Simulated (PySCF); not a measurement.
**CH₇NSSi₂: core binding energies at several levels of theory**

Aim: compute the core binding energies of CH₇NSSi₂ (`C=N[SiH2]S[SiH3]`) at several levels, and see how far they spread and what each costs.

The runs use PySCF 2.14.0, with density-fitted response routines of our own; the level of theory stands in each step. All values are computed, except where a source is named. Atoms count from 0, in the outputs and in this text.

**1. The molecule as given**

12 atoms, charge 0, multiplicity 1; geometry from: PBE0-D3(BJ)/def2-SVP.

Bonds of the start (Å): C0–N1 1.26, N1–Si2 1.75, Si2–S3 2.14, S3–Si4 2.16, C0–H5 1.11, C0–H6 1.11, Si2–H7 1.50, Si2–H8 1.49, Si4–H9 1.49, Si4–H10 1.49, Si4–H11 1.49.

**2. Core-electron binding energies: SCAN, X2C**

The job: settings as JSON, then the geometry in Å.

```
{"job": {"kind": "xps"}, "charge": 0, "multiplicity": 1}
C     -1.556420     0.607896     0.704212
N     -0.694893     0.237790    -0.139581
Si    -0.772704    -1.168583    -1.181544
S      0.922524    -2.376011    -0.691966
Si     2.378836    -0.787877    -0.528023
H     -2.524314     0.091913     0.882207
H     -1.378089     1.501021     1.331468
H     -1.988583    -2.020356    -0.987875
H     -0.705193    -0.665003    -2.581748
H      3.699447    -1.469608    -0.659191
H      2.313220    -0.101332     0.792076
H      2.209694     0.199217    -1.633271
```

Level: delta-SCF UKS SCAN, pcX-2 on the ionised atom, pcseg-1 elsewhere, spin-free X2C.

Started as:

```bash
$ OMP_NUM_THREADS=1 python probes_run.py task.json out
```

This one command runs all jobs of the session in turn.

The program printed:

```text
ground state, core basis on atom 0 (C), 148 functions
  cycle   1  E = -1076.27069927  |g| = 4.48e-01
  cycle   2  E = -1076.13836988  |g| = 8.33e-01
  cycle   3  E = -1076.31595285  |g| = 1.65e-01
  cycle   4  E = -1076.32206182  |g| = 4.87e-02
  cycle   5  E = -1076.32277295  |g| = 1.06e-02
  cycle   6  E = -1076.32280608  |g| = 5.17e-03
  cycle   7  E = -1076.32281436  |g| = 1.30e-03
  cycle   8  E = -1076.32281551  |g| = 4.43e-04
  E(ground) = -1076.40490506 Eh
hole in C 1s of atom 0
  cycle   1  E = -1065.00382486  |g| = 1.50e+00
  cycle   2  E = -1063.06157834  |g| = 2.19e+00
  cycle   3  E = -1065.15409702  |g| = 8.15e-01
  cycle   4  E = -1065.33248241  |g| = 6.46e-01
  cycle   5  E = -1065.54926548  |g| = 2.17e-01
  cycle   6  E = -1065.57851216  |g| = 7.18e-02
  cycle   7  E = -1065.58217703  |g| = 4.20e-02
  cycle   8  E = -1065.58354476  |g| = 1.47e-02
  cycle   9  E = -1065.58362276  |g| = 1.14e-02
  cycle  10  E = -1065.58375081  |g| = 3.75e-03
  cycle  11  E = -1065.58377334  |g| = 2.20e-03
  cycle  12  E = -1065.58378579  |g| = 9.50e-04
  cycle  13  E = -1065.58378640  |g| = 1.05e-03
  cycle  14  E = -1065.58378743  |g| = 2.96e-04
  E(ion) = -1065.66413061 Eh   <S^2> = 0.8558   hole on atom = 1.000   binding energy = 292.271 eV
ground state, core basis on atom 1 (N), 148 functions
  cycle   1  E = -1076.33567205  |g| = 7.56e-02
  cycle   2  E = -1076.33525999  |g| = 4.97e-02
  cycle   3  E = -1076.33492185  |g| = 6.26e-02
  cycle   4  E = -1076.33581228  |g| = 7.41e-03
  cycle   5  E = -1076.33582789  |g| = 1.31e-03
  cycle   6  E = -1076.33582709  |g| = 2.97e-04
  E(ground) = -1076.41667098 Eh
hole in N 1s of atom 1
  cycle   1  E = -1060.74308484  |g| = 1.86e+00
  cycle   2  E = -1058.53184295  |g| = 2.46e+00
  cycle   3  E = -1060.99419802  |g| = 8.26e-01
  cycle   4  E = -1061.10335213  |g| = 6.90e-01
  cycle   5  E = -1061.42361687  |g| = 2.28e-01
  cycle   6  E = -1061.46088910  |g| = 9.10e-02
  cycle   7  E = -1061.46450824  |g| = 3.01e-02
  cycle   8  E = -1061.46499016  |g| = 1.14e-02
  cycle   9  E = -1061.46509741  |g| = 2.94e-03
  cycle  10  E = -1061.46511557  |g| = 1.94e-03
  cycle  11  E = -1061.46512260  |g| = 1.03e-03
  cycle  12  E = -1061.46512331  |g| = 3.54e-04
  E(ion) = -1061.54479046 Eh   <S^2> = 0.7863   hole on atom = 1.000   binding energy = 404.684 eV
ground state, core basis on atom 2 (Si), 159 functions
  cycle   1  E = -1076.41988153  |g| = 2.89e-01
  cycle   2  E = -1076.41973781  |g| = 5.27e-02
  cycle   3  E = -1076.41900132  |g| = 6.85e-02
  cycle   4  E = -1076.42005352  |g| = 2.49e-02
  cycle   5  E = -1076.42019080  |g| = 4.44e-03
  cycle   6  E = -1076.42019910  |g| = 3.92e-04
  E(ground) = -1076.46076762 Eh
hole in Si 1s of atom 2
  cycle   1  E = -1007.46013081  |g| = 4.35e+00
  cycle   2  E = -1006.88362668  |g| = 2.43e+00
  cycle   3  E = -1007.51314410  |g| = 1.20e+00
  cycle   4  E = -1008.38002352  |g| = 5.06e-01
  cycle   5  E = -1008.45873766  |g| = 3.72e-01
  cycle   6  E = -1008.52358222  |g| = 8.56e-02
  cycle   7  E = -1008.52703915  |g| = 2.14e-02
  cycle   8  E = -1008.52730635  |g| = 8.78e-03
  cycle   9  E = -1008.52734756  |g| = 3.69e-03
  cycle  10  E = -1008.52735533  |g| = 1.20e-03
  cycle  11  E = -1008.52735711  |g| = 3.34e-04
  E(ion) = -1008.57636289 Eh   <S^2> = 0.7525   hole on atom = 1.000   binding energy = 1847.229 eV
hole in Si 2p of atom 2
  cycle   1  E = -1072.12331656  |g| = 1.24e+00
  cycle   2  E = -1071.54055503  |g| = 1.43e+00
  cycle   3  E = -1072.30416430  |g| = 4.73e-01
  cycle   4  E = -1072.44056149  |g| = 1.72e-01
  cycle   5  E = -1072.44908149  |g| = 1.29e-01
  cycle   6  E = -1072.45698016  |g| = 2.74e-02
  cycle   7  E = -1072.45737590  |g| = 7.40e-03
  cycle   8  E = -1072.45740623  |g| = 3.75e-03
  cycle   9  E = -1072.45741467  |g| = 9.01e-04
  cycle  10  E = -1072.45741552  |g| = 3.42e-04
  E(ion) = -1072.50982998 Eh   <S^2> = 0.7522   hole on atom = 1.003   binding energy = 107.510 eV
  2p3/2 = 107.330 eV   2p1/2 = 107.955 eV
ground state, core basis on atom 3 (S), 159 functions
  cycle   1  E = -1076.46615811  |g| = 4.05e-01
  cycle   2  E = -1076.46595945  |g| = 4.76e-02
  cycle   3  E = -1076.46519934  |g| = 6.89e-02
  cycle   4  E = -1076.46665906  |g| = 8.83e-03
  cycle   5  E = -1076.46666741  |g| = 7.09e-03
  cycle   6  E = -1076.46667727  |g| = 1.04e-03
  cycle   7  E = -1076.46667665  |g| = 1.47e-04
  E(ground) = -1076.53518739 Eh
hole in S 1s of atom 3
  cycle   1  E = -984.23881202  |g| = 5.08e+00
  cycle   2  E = -983.06716809  |g| = 2.55e+00
  cycle   3  E = -976.82899049  |g| = 2.81e+00
  cycle   4  E = -985.43279474  |g| = 2.77e-01
  cycle   5  E = -985.39201997  |g| = 4.03e-01
  cycle   6  E = -985.46506066  |g| = 1.18e-01
  cycle   7  E = -985.47158998  |g| = 2.96e-02
  cycle   8  E = -985.47205796  |g| = 6.06e-03
  cycle   9  E = -985.47207476  |g| = 2.76e-03
  cycle  10  E = -985.47207728  |g| = 1.08e-03
  cycle  11  E = -985.47207961  |g| = 1.63e-04
  E(ion) = -985.53093502 Eh   <S^2> = 0.7512   hole on atom = 1.000   binding energy = 2476.352 eV
hole in S 2p of atom 3
  cycle   1  E = -1069.79622088  |g| = 1.53e+00
  cycle   2  E = -1069.03501363  |g| = 1.63e+00
  cycle   3  E = -1070.05412826  |g| = 5.67e-01
  cycle   4  E = -1070.22104065  |g| = 2.58e-01
  cycle   5  E = -1070.23235563  |g| = 2.01e-01
  cycle   6  E = -1070.25259298  |g| = 3.76e-02
  cycle   7  E = -1070.25328068  |g| = 1.23e-02
  cycle   8  E = -1070.25336912  |g| = 2.99e-03
  cycle   9  E = -1070.25337319  |g| = 1.34e-03
  cycle  10  E = -1070.25337440  |g| = 3.82e-04
  E(ion) = -1070.32801719 Eh   <S^2> = 0.7533   hole on atom = 1.001   binding energy = 168.906 eV
  2p3/2 = 168.609 eV   2p1/2 = 169.844 eV
ground state, core basis on atom 4 (Si), 159 functions
  cycle   1  E = -1076.41418118  |g| = 2.88e-01
  cycle   2  E = -1076.41411052  |g| = 4.46e-02
  cycle   3  E = -1076.41380515  |g| = 4.63e-02
  cycle   4  E = -1076.41440860  |g| = 1.33e-02
  cycle   5  E = -1076.41444797  |g| = 4.49e-03
  cycle   6  E = -1076.41445487  |g| = 5.22e-04
  cycle   7  E = -1076.41445500  |g| = 1.46e-04
  E(ground) = -1076.45548628 Eh
hole in Si 1s of atom 4
  cycle   1  E = -1007.46909456  |g| = 4.35e+00
  cycle   2  E = -1006.28607297  |g| = 2.47e+00
  cycle   3  E = -1003.98120215  |g| = 2.04e+00
  cycle   4  E = -1008.34396662  |g| = 5.48e-01
  cycle   5  E = -1008.44892073  |g| = 3.67e-01
  cycle   6  E = -1008.51365613  |g| = 1.82e-01
  cycle   7  E = -1008.53147695  |g| = 5.92e-02
  cycle   8  E = -1008.53290166  |g| = 2.56e-02
  cycle   9  E = -1008.53331425  |g| = 4.79e-03
  cycle  10  E = -1008.53332536  |g| = 1.67e-03
  cycle  11  E = -1008.53332642  |g| = 6.84e-04
  cycle  12  E = -1008.53332798  |g| = 2.49e-04
  E(ion) = -1008.58302847 Eh   <S^2> = 0.7528   hole on atom = 1.000   binding energy = 1846.904 eV
hole in Si 2p of atom 4
  cycle   1  E = -1072.12780429  |g| = 1.23e+00
  cycle   2  E = -1071.02695584  |g| = 1.55e+00
  cycle   3  E = -1072.22024073  |g| = 5.97e-01
  cycle   4  E = -1072.43128536  |g| = 2.28e-01
  cycle   5  E = -1072.43866573  |g| = 1.95e-01
  cycle   6  E = -1072.45816816  |g| = 2.86e-02
  cycle   7  E = -1072.45862869  |g| = 5.94e-03
  cycle   8  E = -1072.45864420  |g| = 3.19e-03
  cycle   9  E = -1072.45865185  |g| = 1.41e-03
  cycle  10  E = -1072.45865275  |g| = 3.49e-04
  E(ion) = -1072.51182396 Eh   <S^2> = 0.7524   hole on atom = 1.003   binding energy = 107.313 eV
  2p3/2 = 107.064 eV   2p1/2 = 107.689 eV
```

Run time: 50 s. Hardware: 1 thread of Arm Neoverse V1, shared host; peak memory 0.53 GiB.

Binding energies by hole, beside the orbital energy of the ground state; the difference holds orbital relaxation and, for a density functional, its self-interaction error:

```csv
hole,stands for,environment,ΔSCF (eV; 2p as the shell's mean),−ε (eV),⟨S²⟩
C1s on C0,C0,C=N carbon,292.27 (doubtful),275.6,0.856
N1s on N1,N1,imine nitrogen,404.68,386.1,0.786
Si1s on Si2,Si2,"silicon bonded to N, S, 2 H",1847.23,1794.3,0.753
Si2p on Si2,Si2,"silicon bonded to N, S, 2 H",107.54,97.0,0.752
S1s on S3,S3,sulfur bonded to 2 Si,2476.35,2414.7,0.751
S2p on S3,S3,sulfur bonded to 2 Si,169.02,157.8,0.753
Si1s on Si4,Si4,"silicon bonded to S, 3 H",1846.90,1793.9,0.753
Si2p on Si4,Si4,"silicon bonded to S, 3 H",107.27,96.7,0.752
```

Doubtful: the ion did not converge, its hole moved, or its ⟨S²⟩ is well above 0.75.

With the spin-orbit splitting: Si2 2p3/2 107.33, 2p1/2 107.96 eV; S3 2p3/2 168.61, 2p1/2 169.84 eV; Si4 2p3/2 107.06, 2p1/2 107.69 eV. The table gives each 2p level as the mean over the whole 2p shell (two parts 2p3/2, one part 2p1/2), which differs a little from the single hole in the log.

**3. X-ray photoelectron lines: B3LYP, X2C**

Settings changed since step 2:

```diff
@@ -1,2 +1,2 @@
-{"job": {"kind": "xps"}, "charge": 0, "multiplicity": 1}
+{"job": {"kind": "xps", "xc": "B3LYP"}, "charge": 0, "multiplicity": 1}
 C     -1.556420     0.607896     0.704212
```

With the program's defaults for keys left out, this is: delta-SCF UKS B3LYP, pcX-2 on the ionised atom, pcseg-1 elsewhere, spin-free X2C.

The program printed:

```text
ground state, core basis on atom 0 (C), 148 functions
  cycle   1  E = -1076.37980464  |g| = 4.08e-01
  cycle   2  E = -1076.30902188  |g| = 6.85e-01
  cycle   3  E = -1076.42136792  |g| = 1.20e-01
  cycle   4  E = -1076.42462699  |g| = 3.53e-02
  cycle   5  E = -1076.42499697  |g| = 4.83e-03
  cycle   6  E = -1076.42500486  |g| = 1.63e-03
  cycle   7  E = -1076.42500892  |g| = 3.93e-04
  E(ground) = -1076.42481441 Eh
hole in C 1s of atom 0
  cycle   1  E = -1065.11090610  |g| = 1.50e+00
  cycle   2  E = -1063.32760367  |g| = 2.14e+00
  cycle   3  E = -1065.32691763  |g| = 7.43e-01
  cycle   4  E = -1065.59318353  |g| = 4.32e-01
  cycle   5  E = -1065.66434287  |g| = 1.75e-01
  cycle   6  E = -1065.67677844  |g| = 3.88e-02
  cycle   7  E = -1065.67773164  |g| = 1.22e-02
  cycle   8  E = -1065.67787243  |g| = 5.07e-03
  cycle   9  E = -1065.67790243  |g| = 2.60e-03
  cycle  10  E = -1065.67791594  |g| = 1.17e-03
  cycle  11  E = -1065.67792169  |g| = 7.95e-04
  cycle  12  E = -1065.67792134  |g| = 3.37e-04
  E(ion) = -1065.67768364 Eh   <S^2> = 0.7942   hole on atom = 1.000   binding energy = 292.444 eV
ground state, core basis on atom 1 (N), 148 functions
  cycle   1  E = -1076.43616378  |g| = 5.70e-02
  cycle   2  E = -1076.43562425  |g| = 5.70e-02
  cycle   3  E = -1076.43607495  |g| = 3.44e-02
  cycle   4  E = -1076.43632714  |g| = 2.12e-03
  cycle   5  E = -1076.43632843  |g| = 4.01e-04
  E(ground) = -1076.43625795 Eh
hole in N 1s of atom 1
  cycle   1  E = -1060.85419072  |g| = 1.87e+00
  cycle   2  E = -1058.81181802  |g| = 2.42e+00
  cycle   3  E = -1061.19114908  |g| = 7.42e-01
  cycle   4  E = -1061.51260419  |g| = 3.29e-01
  cycle   5  E = -1061.55817029  |g| = 1.33e-01
  cycle   6  E = -1061.56712739  |g| = 1.52e-02
  cycle   7  E = -1061.56727236  |g| = 6.76e-03
  cycle   8  E = -1061.56731831  |g| = 2.56e-03
  cycle   9  E = -1061.56733116  |g| = 1.34e-03
  cycle  10  E = -1061.56733606  |g| = 7.07e-04
  cycle  11  E = -1061.56733659  |g| = 2.45e-04
  E(ion) = -1061.56708148 Eh   <S^2> = 0.7689   hole on atom = 1.000   binding energy = 404.611 eV
ground state, core basis on atom 2 (Si), 159 functions
  cycle   1  E = -1076.49390296  |g| = 1.67e-01
  cycle   2  E = -1076.49380062  |g| = 5.56e-02
  cycle   3  E = -1076.49366097  |g| = 5.43e-02
  cycle   4  E = -1076.49422572  |g| = 1.77e-02
  cycle   5  E = -1076.49429297  |g| = 2.87e-03
  cycle   6  E = -1076.49429420  |g| = 2.04e-04
  E(ground) = -1076.49417570 Eh
hole in Si 1s of atom 2
  cycle   1  E = -1007.57265303  |g| = 4.39e+00
  cycle   2  E = -1007.44950005  |g| = 2.24e+00
  cycle   3  E = -1008.06897888  |g| = 9.55e-01
  cycle   4  E = -1008.57278387  |g| = 3.83e-01
  cycle   5  E = -1008.63999538  |g| = 2.10e-01
  cycle   6  E = -1008.65856094  |g| = 5.11e-02
  cycle   7  E = -1008.65975572  |g| = 1.03e-02
  cycle   8  E = -1008.65982697  |g| = 2.84e-03
  cycle   9  E = -1008.65983046  |g| = 6.66e-04
  cycle  10  E = -1008.65983041  |g| = 2.66e-04
  E(ion) = -1008.65968158 Eh   <S^2> = 0.7519   hole on atom = 1.000   binding energy = 1845.871 eV
hole in Si 2p of atom 2
  cycle   1  E = -1072.20539957  |g| = 1.23e+00
  cycle   2  E = -1071.91976631  |g| = 1.24e+00
  cycle   3  E = -1072.46355569  |g| = 3.50e-01
  cycle   4  E = -1072.53764746  |g| = 1.11e-01
  cycle   5  E = -1072.54176941  |g| = 7.77e-02
  cycle   6  E = -1072.54441812  |g| = 1.34e-02
  cycle   7  E = -1072.54451982  |g| = 2.21e-03
  cycle   8  E = -1072.54452299  |g| = 8.21e-04
  cycle   9  E = -1072.54452231  |g| = 3.27e-04
  E(ion) = -1072.54436194 Eh   <S^2> = 0.7523   hole on atom = 1.002   binding energy = 107.480 eV
  2p3/2 = 107.304 eV   2p1/2 = 107.925 eV
ground state, core basis on atom 3 (S), 159 functions
  cycle   1  E = -1076.55640521  |g| = 2.21e-01
  cycle   2  E = -1076.55650836  |g| = 3.68e-02
  cycle   3  E = -1076.55654524  |g| = 2.53e-02
  cycle   4  E = -1076.55669498  |g| = 4.76e-03
  cycle   5  E = -1076.55670067  |g| = 1.29e-03
  cycle   6  E = -1076.55670243  |g| = 3.20e-04
  E(ground) = -1076.55666349 Eh
hole in S 1s of atom 3
  cycle   1  E = -984.41266413  |g| = 5.14e+00
  cycle   2  E = -984.76950396  |g| = 2.17e+00
  cycle   3  E = -985.30087168  |g| = 8.06e-01
  cycle   4  E = -985.59714614  |g| = 2.50e-01
  cycle   5  E = -985.63039315  |g| = 7.12e-02
  cycle   6  E = -985.63229491  |g| = 3.60e-02
  cycle   7  E = -985.63279093  |g| = 1.31e-02
  cycle   8  E = -985.63287561  |g| = 1.40e-03
  cycle   9  E = -985.63287626  |g| = 3.18e-04
  E(ion) = -985.63283903 Eh   <S^2> = 0.7515   hole on atom = 1.000   binding energy = 2474.163 eV
hole in S 2p of atom 3
  cycle   1  E = -1069.91662966  |g| = 1.53e+00
  cycle   2  E = -1069.88070807  |g| = 1.23e+00
  cycle   3  E = -1070.34066015  |g| = 1.81e-01
  cycle   4  E = -1070.35764642  |g| = 8.20e-02
  cycle   5  E = -1070.36112456  |g| = 2.84e-02
  cycle   6  E = -1070.36153163  |g| = 6.70e-03
  cycle   7  E = -1070.36154936  |g| = 1.70e-03
  cycle   8  E = -1070.36155095  |g| = 5.10e-04
  cycle   9  E = -1070.36155028  |g| = 7.50e-05
  E(ion) = -1070.36150063 Eh   <S^2> = 0.7519   hole on atom = 1.001   binding energy = 168.579 eV
  2p3/2 = 168.253 eV   2p1/2 = 169.477 eV
ground state, core basis on atom 4 (Si), 159 functions
  cycle   1  E = -1076.48891664  |g| = 1.65e-01
  cycle   2  E = -1076.48900305  |g| = 3.68e-02
  cycle   3  E = -1076.48904852  |g| = 2.18e-02
  cycle   4  E = -1076.48913841  |g| = 4.95e-03
  cycle   5  E = -1076.48914873  |g| = 8.94e-04
  cycle   6  E = -1076.48914864  |g| = 2.33e-04
  E(ground) = -1076.48915714 Eh
hole in Si 1s of atom 4
  cycle   1  E = -1007.58228501  |g| = 4.39e+00
  cycle   2  E = -1007.52899441  |g| = 2.18e+00
  cycle   3  E = -1008.21957082  |g| = 8.12e-01
  cycle   4  E = -1008.60471118  |g| = 3.07e-01
  cycle   5  E = -1008.66221430  |g| = 9.45e-02
  cycle   6  E = -1008.66636555  |g| = 4.99e-02
  cycle   7  E = -1008.66739664  |g| = 1.66e-02
  cycle   8  E = -1008.66753908  |g| = 4.31e-03
  cycle   9  E = -1008.66754899  |g| = 5.61e-04
  cycle  10  E = -1008.66754832  |g| = 2.69e-04
  E(ion) = -1008.66759314 Eh   <S^2> = 0.7520   hole on atom = 1.000   binding energy = 1845.519 eV
hole in Si 2p of atom 4
  cycle   1  E = -1072.21138433  |g| = 1.22e+00
  cycle   2  E = -1072.01908357  |g| = 1.14e+00
  cycle   3  E = -1072.49177108  |g| = 2.75e-01
  cycle   4  E = -1072.54216855  |g| = 8.69e-02
  cycle   5  E = -1072.54679427  |g| = 2.99e-02
  cycle   6  E = -1072.54737117  |g| = 9.07e-03
  cycle   7  E = -1072.54740691  |g| = 3.86e-03
  cycle   8  E = -1072.54741395  |g| = 1.06e-03
  cycle   9  E = -1072.54741457  |g| = 3.27e-04
  E(ion) = -1072.54746421 Eh   <S^2> = 0.7531   hole on atom = 1.002   binding energy = 107.259 eV
  2p3/2 = 107.008 eV   2p1/2 = 107.628 eV
```

Wall time 66 s (1 thread of Arm Neoverse V1, shared host); peak memory 0.61 GiB.

Binding energies by hole, beside the orbital energy of the ground state; the difference holds orbital relaxation and, for a density functional, its self-interaction error:

```csv
hole,stands for,environment,ΔSCF (eV; 2p as the shell's mean),−ε (eV),⟨S²⟩
C1s on C0,C0,C=N carbon,292.44,279.0,0.794
N1s on N1,N1,imine nitrogen,404.61,389.9,0.769
Si1s on Si2,Si2,"silicon bonded to N, S, 2 H",1845.87,1803.8,0.752
Si2p on Si2,Si2,"silicon bonded to N, S, 2 H",107.51,99.6,0.752
S1s on S3,S3,sulfur bonded to 2 Si,2474.16,2424.8,0.751
S2p on S3,S3,sulfur bonded to 2 Si,168.66,160.0,0.752
Si1s on Si4,Si4,"silicon bonded to S, 3 H",1845.52,1803.4,0.752
Si2p on Si4,Si4,"silicon bonded to S, 3 H",107.21,99.3,0.753
```

With the spin-orbit splitting: Si2 2p3/2 107.30, 2p1/2 107.92 eV; S3 2p3/2 168.25, 2p1/2 169.48 eV; Si4 2p3/2 107.01, 2p1/2 107.63 eV. The table gives each 2p level as the mean over the whole 2p shell (two parts 2p3/2, one part 2p1/2), which differs a little from the single hole in the log.

(Continued in part 2 of 4.)
